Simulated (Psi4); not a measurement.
**BSiH3ClO (SMILES [SiH3]O[B]Cl) at UHF/STO-3G**

What is the vertical ionisation energy of BSiH3ClO at UHF/STO-3G? The job is set up through a QCSchema input.

Program for the calculation: Psi4 1.11.

2 further runs of the same task are left out: 2 set aside as unsound or not needed.

**1. The molecule**

BSiH3ClO: 7 atoms, total charge 0, spin state doublet. SMILES: `[SiH3]O[B]Cl`. Geometry: relaxed at PBE0-D4/def2-TZVP. This is one conformer, not always the lowest.

Bond lengths: Si1–O2 1.667 Å, O2–B3 1.324 Å, B3–Cl4 1.747 Å, Si1–H5 1.480 Å, Si1–H6 1.482 Å, Si1–H7 1.480 Å. Angles: Si1–O2–B3 133.9°, O2–B3–Cl4 123.5°, O2–Si1–H5 107.1°, O2–Si1–H6 109.9°, O2–Si1–H7 107.2°, H5–Si1–H6 110.9°, H5–Si1–H7 110.6°, H6–Si1–H7 110.9°.

**2. Energy and forces at UHF/STO-3G**

input.json reads:

```json
{
 "schema_name": "qcschema_input",
 "schema_version": 1,
 "molecule": {
  "schema_name": "qcschema_molecule",
  "schema_version": 2,
  "symbols": ["Si", "O", "B", "Cl", "H", "H", "H"],
  "geometry": [-1.08281307, 1.46529364, 0.70826935, 0.0848487, -1.22529842, -0.44144002, 2.37387396, -1.96928359, -1.12741061, 3.03301043, -4.98282985, -2.30376512, -2.27012799, 0.86322689, 3.16736996, 0.97434279, 3.33839017, 1.02271978, -2.99767255, 2.38181081, -1.11191485],
  "molecular_charge": 0,
  "molecular_multiplicity": 2,
  "fix_symmetry": "c1"
 },
 "driver": "gradient",
 "model": {
  "method": "scf",
  "basis": "STO-3G"
 },
 "keywords": {
  "reference": "uhf",
  "puream": true,
  "e_convergence": 1e-09,
  "d_convergence": 1e-08,
  "scf_type": "pk",
  "maxiter": 100,
  "scf_properties": ["MAYER_INDICES", "QUADRUPOLE", "DIPOLE"]
 }
}
```

Command:

```
$ psi4 --qcschema input.json -n 1 --memory 2200MB
```

stdout:

```text
[...]
  Running in c1 symmetry.
[...]
  Nuclear repulsion =  174.532066936539962
[...]
  Multiplicity = 2
[...]
  Nalpha       = 24
  Nbeta        = 23
[...]
    Number of basis functions: 31
[...]
   @UHF iter   1:  -840.15148965223534   -2.42301e+00   8.21458e-03 ADIIS/DIIS
[...]
   @UHF iter  13:  -840.20343501126433   -2.84217e-12   8.68692e-09 DIIS
[...]
   @S^2 Observed:                7.556991824E-01
[...]
    Orbital Energies [Eh]
    ---------------------
    Alpha Occupied:
       1A   -103.651093     2A    -68.056279     3A    -20.259573
       4A    -10.337673     5A     -7.782262     6A     -7.776336
       7A     -7.776286     8A     -7.439871     9A     -6.032863
      10A     -4.058695    11A     -4.058073    12A     -4.057956
      13A     -1.297986    14A     -1.002827    15A     -0.740801
      16A     -0.607971    17A     -0.534345    18A     -0.509462
      19A     -0.506462    20A     -0.441797    21A     -0.427052
      22A     -0.383000    23A     -0.364351    24A     -0.250090
    Alpha Virtual:
      25A      0.289394    26A      0.425824    27A      0.473546
[...]
  @UHF Final Energy:  -840.20343501126433
   => Energetics <=
    Nuclear Repulsion Energy =            174.5320669365399624
    One-Electron Energy =               -1513.2063557764229245
    Two-Electron Energy =                 498.4708538286187718
    Total Energy =                       -840.2034350112642187
  UHF NO Occupations:
  HONO-2 :   22  A 1.9997068
  HONO-1 :   23  A 1.9976194
[...]
 Multipole Moments:
 ------------------------------------------------------------------------------------
     Multipole            Electronic (a.u.)      Nuclear  (a.u.)        Total (a.u.)
 ------------------------------------------------------------------------------------
 L = 1.  Multiply by 2.5417464519 to convert [e a0] to [Debye]
 Dipole X            :          4.7942964           -5.3556156           -0.5613192
 Dipole Y            :         -6.1815139            7.6142246            1.4327107
 Dipole Z            :         -3.0415834            3.6447657            0.6031823
 Magnitude           :                                                    1.6527456
 L = 2.  Multiply by 1.3450342976 to convert [e a0^2] to [Debye ang]
 Quadrupole XX       :       -200.7044458          174.3036398          -26.4008060
 Quadrupole XY       :        237.0695906         -236.6467358            0.4228549
[...]
  -Total Gradient:
     Atom            X                  Y                   Z
    ------   -----------------  -----------------  -----------------
       1        0.010077054862    -0.025756848738    -0.010915823234
       2       -0.026479839014     0.020052985231     0.012003529816
       3        0.030787760761    -0.048844941560    -0.022789452072
       4       -0.003126849740     0.031950595855     0.011738307382
       5       -0.013124549595    -0.006889901351     0.026402830840
       6        0.022835676201     0.019972499435     0.003206507010
       7       -0.020969253481     0.009515611150    -0.019645899743
[...]
```

The result, in JSON:

```text
{
 "driver": "gradient",
 "model": {
  "method": "scf",
  "basis": "STO-3G"
 },
 "success": true,
 "return_result": [0.010077054861683941, -0.02575684873816196, -0.0109158232335968, -0.026479839014400208, 0.020052985231211212, 0.012003529815759015, 0.030787760760737415, -0.048844941559968706, -0.022789452072262184, -0.003126849739528967, 0.03195059585455179, 0.011738307382294866, -0.013124549594723214, -0.00688990135069973, 0.02640283084035744, 0.022835676200806482, 0.019972499435106067, 0.003206507010323982, -0.020969253480620897, 0.00951561114983375, -0.01964589974345568],
 "properties": {
  "calcinfo_nbasis": 31,
  "calcinfo_nmo": 31,
  "calcinfo_nalpha": 24,
  "calcinfo_nbeta": 23,
  "calcinfo_natom": 7,
  "nuclear_repulsion_energy": 174.53206693653996,
  "return_energy": -840.2034350112643,
  "return_gradient": [0.010077054861683941, -0.02575684873816196, -0.0109158232335968, -0.026479839014400208, 0.020052985231211212, 0.012003529815759015, 0.030787760760737415, -0.048844941559968706, -0.022789452072262184, -0.003126849739528967, 0.03195059585455179, 0.011738307382294866, -0.013124549594723214, -0.00688990135069973, 0.02640283084035744, 0.022835676200806482, 0.019972499435106067, 0.003206507010323982, -0.020969253480620897, 0.00951561114983375, -0.01964589974345568],
  "scf_one_electron_energy": -1513.206355776423,
  "scf_two_electron_energy": 498.4708538286188,
  "scf_dipole_moment": [-0.5613191933641115, 1.432710657324935, 0.6031823027309842],
  "scf_total_energy": -840.2034350112643,
  "scf_total_gradient": [0.010077054861683941, -0.02575684873816196, -0.0109158232335968, -0.026479839014400208, 0.020052985231211212, 0.012003529815759015, 0.030787760760737415, -0.048844941559968706, -0.022789452072262184, -0.003126849739528967, 0.03195059585455179, 0.011738307382294866, -0.013124549594723214, -0.00688990135069973, 0.02640283084035744, 0.022835676200806482, 0.019972499435106067, 0.003206507010323982, -0.020969253480620897, 0.00951561114983375, -0.01964589974345568],
  "scf_iterations": 13
 }
}
```

It took 3.6 s on 1 thread of Intel Xeon Platinum 8259CL at 2.50GHz (Skylake/Cascade Lake), shared host; peak memory 0.18 GiB.

**3. The singlet cation at the same level**

job.json reads:

```json
{
 "schema_name": "qcschema_input",
 "schema_version": 1,
 "molecule": {
  "schema_name": "qcschema_molecule",
  "schema_version": 2,
  "symbols": ["Si", "O", "B", "Cl", "H", "H", "H"],
  "geometry": [-1.08281307, 1.46529364, 0.70826935, 0.0848487, -1.22529842, -0.44144002, 2.37387396, -1.96928359, -1.12741061, 3.03301043, -4.98282985, -2.30376512, -2.27012799, 0.86322689, 3.16736996, 0.97434279, 3.33839017, 1.02271978, -2.99767255, 2.38181081, -1.11191485],
  "molecular_charge": 1,
  "molecular_multiplicity": 1,
  "fix_symmetry": "c1"
 },
 "driver": "gradient",
 "model": {
  "method": "scf",
  "basis": "STO-3G"
 },
 "keywords": {
  "puream": true,
  "e_convergence": 1e-09,
  "d_convergence": 1e-08,
  "scf_type": "pk"
 }
}
```

Command:

```
$ psi4 --qcschema job.json -n 1 --memory 2200MB
```

stdout:

```text
[...]
  Running in c1 symmetry.
[...]
  Nuclear repulsion =  174.532066936539962
[...]
  Multiplicity = 1
[...]
  Nalpha       = 23
  Nbeta        = 23
[...]
    Number of basis functions: 31
[...]
   @RHF iter   1:  -839.81100998528302   -2.08253e+00   1.38003e-02 ADIIS/DIIS
[...]
   @RHF iter  12:  -839.98750447398538   -4.32010e-12   8.46214e-09 DIIS
[...]
    Orbital Energies [Eh]
    ---------------------
    Doubly Occupied:
       1A   -104.039941     2A    -68.259010     3A    -20.641336
       4A    -10.707415     5A     -8.151556     6A     -8.145517
       7A     -8.145476     8A     -7.874893     9A     -6.235369
      10A     -4.261405    11A     -4.259810    12A     -4.259788
      13A     -1.618301    14A     -1.302331    15A     -1.006442
      16A     -0.835167    17A     -0.802547    18A     -0.800980
      19A     -0.758962    20A     -0.677556    21A     -0.669920
      22A     -0.628725    23A     -0.615756
[...]
  @RHF Final Energy:  -839.98750447398538
   => Energetics <=
    Nuclear Repulsion Energy =            174.5320669365399624
    One-Electron Energy =               -1499.6427381387227342
    Two-Electron Energy =                 485.1231667281974751
    Total Energy =                       -839.9875044739853820
[...]
 Multipole Moments:
 ------------------------------------------------------------------------------------
     Multipole            Electronic (a.u.)      Nuclear  (a.u.)        Total (a.u.)
 ------------------------------------------------------------------------------------
 L = 1.  Multiply by 2.5417464519 to convert [e a0] to [Debye]
 Dipole X            :          5.7933363           -5.3556156            0.4377207
 Dipole Y            :         -6.3109992            7.6142246            1.3032254
 Dipole Z            :         -3.2712888            3.6447657            0.3734768
 Magnitude           :                                                    1.4245985
[...]
  -Total Gradient:
     Atom            X                  Y                   Z
    ------   -----------------  -----------------  -----------------
       1        0.056697248175    -0.086933050704    -0.040791028371
       2       -0.154055773588     0.024328127679     0.037128828620
       3        0.150243872922     0.043049230091    -0.012911637341
       4       -0.029983232529    -0.022788084036    -0.002404798778
       5       -0.016132560862     0.000048078868     0.026840738581
       6        0.016490663168     0.027371518601     0.006916109305
       7       -0.023260217292     0.014924179523    -0.014778212017
[...]
```

The result, in JSON:

```text
{
 "driver": "gradient",
 "model": {
  "method": "scf",
  "basis": "STO-3G"
 },
 "success": true,
 "return_result": [0.05669724817491356, -0.0869330507039551, -0.04079102837065851, -0.15405577358794675, 0.024328127678866215, 0.03712882861974881, 0.15024387292160046, 0.04304923009081921, -0.012911637340989789, -0.029983232529099055, -0.022788084035538503, -0.002404798777565817, -0.016132560861531836, 4.807886792903421e-05, 0.02684073858106914, 0.01649066316808842, 0.027371518600965566, 0.006916109305248802, -0.023260217292007973, 0.014924179522675024, -0.014778212017460796],
 "properties": {
  "calcinfo_nbasis": 31,
  "calcinfo_nmo": 31,
  "calcinfo_nalpha": 23,
  "calcinfo_nbeta": 23,
  "calcinfo_natom": 7,
  "nuclear_repulsion_energy": 174.53206693653996,
  "return_energy": -839.9875044739854,
  "return_gradient": [0.05669724817491356, -0.0869330507039551, -0.04079102837065851, -0.15405577358794675, 0.024328127678866215, 0.03712882861974881, 0.15024387292160046, 0.04304923009081921, -0.012911637340989789, -0.029983232529099055, -0.022788084035538503, -0.002404798777565817, -0.016132560861531836, 4.807886792903421e-05, 0.02684073858106914, 0.01649066316808842, 0.027371518600965566, 0.006916109305248802, -0.023260217292007973, 0.014924179522675024, -0.014778212017460796],
  "scf_one_electron_energy": -1499.6427381387227,
  "scf_two_electron_energy": 485.1231667281975,
  "scf_dipole_moment": [0.4377206865929981, 1.3032253907886702, 0.37347684930851477],
  "scf_total_energy": -839.9875044739854,
  "scf_total_gradient": [0.05669724817491356, -0.0869330507039551, -0.04079102837065851, -0.15405577358794675, 0.024328127678866215, 0.03712882861974881, 0.15024387292160046, 0.04304923009081921, -0.012911637340989789, -0.029983232529099055, -0.022788084035538503, -0.002404798777565817, -0.016132560861531836, 4.807886792903421e-05, 0.02684073858106914, 0.01649066316808842, 0.027371518600965566, 0.006916109305248802, -0.023260217292007973, 0.014924179522675024, -0.014778212017460796],
  "scf_iterations": 12
 }
}
```

Run time: 3.9 s. Hardware: 1 thread of Intel Xeon Platinum 8259CL at 2.50GHz (Skylake/Cascade Lake), shared host; peak memory 0.18 GiB.

**4. Results**

At UHF/STO-3G:

```
                                            quantity          value
                      doublet BSiH3ClO: total energy  -840.20344 Eh
                     doublet BSiH3ClO: dipole moment         4.20 D
doublet BSiH3ClO: HOMO energy (highest over α and β)       -6.81 eV
 doublet BSiH3ClO: LUMO energy (lowest over α and β)        7.87 eV
                              doublet BSiH3ClO: ⟨S²⟩          0.756
          doublet BSiH3ClO: largest force on an atom     3.192 eV/Å
                        singlet cation: total energy  -839.98750 Eh
                         singlet cation: HOMO energy      -16.76 eV
                         singlet cation: LUMO energy       -4.57 eV
                       singlet cation: HOMO–LUMO gap       12.19 eV
            singlet cation: largest force on an atom     8.244 eV/Å
  vertical ionisation energy (to the singlet cation)       5.876 eV
```

In words: Removing an electron at fixed nuclei costs 5.88 eV (135 kcal/mol). The largest force (doublet BSiH3ClO) is 3.19 eV/Å: the shape isn't a stationary point for this species at this level. Only the singlet of the ionised species was computed; a triplet could lie lower. In a minimal basis such a difference can be off by several eV, whatever the method.
